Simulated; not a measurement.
**CsCdF3: a line through a two-coordinate scan**

Method: DFT PBEsol, scalar-relativistic, plane waves, PAW.

### 1 The system as given

It takes space group Pm-3m (No. 221, cubic). The conventional cell has a = 4.462 Å, b = 4.462 Å, c = 4.462 Å, α = 90.00°, β = 90.00°, γ = 90.00°. Cs (site symmetry m-3m) is surrounded by 12 F at 3.16 Å. Cd (site symmetry m-3m) is surrounded by 6 F at 2.23 Å. F (site symmetry 4/mmm) has 2 Cd at 2.23 Å and 4 Cs at 3.16 Å as nearest neighbours.

Structure file:

```cif
data_structure
_symmetry_space_group_name_H-M 'Pm-3m'
_symmetry_Int_Tables_number 221
_cell_length_a 4.4624
_cell_length_b 4.4624
_cell_length_c 4.4624
_cell_angle_alpha 90.000
_cell_angle_beta 90.000
_cell_angle_gamma 90.000
_cell_volume 88.86
loop_
_atom_site_label
_atom_site_type_symbol
_atom_site_symmetry_multiplicity
_atom_site_Wyckoff_symbol
_atom_site_fract_x
_atom_site_fract_y
_atom_site_fract_z
_atom_site_occupancy
Cs1 Cs 1 a 0.00000 0.00000 0.00000 1
Cd1 Cd 1 b 0.50000 0.50000 0.50000 1
F1 F 3 c 0.00000 0.50000 0.50000 1
```

It goes back to a database entry, which need not be the stable form.

It is the result of an earlier relaxation at this level (volume 17.77 Å³/atom; gap on the mesh: 3.23 eV).

### 2 The scan

The energy is mapped over volume and the cell's shape.

- volume per atom: 7 values from 16.35 to 19.19 Å³
- length along [111] over the lengths across it, relative to the cubic cell: 7 values from 0.923 to 1.083

Nothing else is relaxed (symmetry fixes all fractional coordinates). Energies count from the relaxed crystal. Points are written as (first, second).

### 3 Point (16.82 Å³, 0.923)

input.yaml reads:

```yaml
crystal:
  lattice:
    - [4.3847019912, -0.115505321, -0.115505321]
    - [-0.115505321, 4.3847019912, -0.115505321]
    - [-0.115505321, -0.115505321, 4.3847019912]
  atoms:
    - { symbol: Cs, position: [0.0, 0.0, 0.0] }
    - { symbol: Cd, position: [0.5, 0.5, 0.5] }
    - { symbol: F, position: [0.0, 0.5, 0.5] }
    - { symbol: F, position: [0.5, 0.0, 0.5] }
    - { symbol: F, position: [0.5, 0.5, 0.0] }
basis:
  ecutwfc: 520.0
kpoints:
  mp_grid: { grid: [6, 6, 6] }
hamiltonian:
  xc: pbesol
scf:
  occupations: { method: gaussian, width: 0.05 }
output:
  forces: true
  stress: true
  eigenvalues: true
```

Launch:

```sh
$ dft run input.yaml --threads 1 --pin off --max-ram 2048MiB --backend cpu --events-out ev --progress --plain --runs-dir out
```

Q: Estimate wall time and peak memory on 1 thread of Arm Neoverse V1, shared host.

About 6.4 s, with a peak of 0.41 GiB.
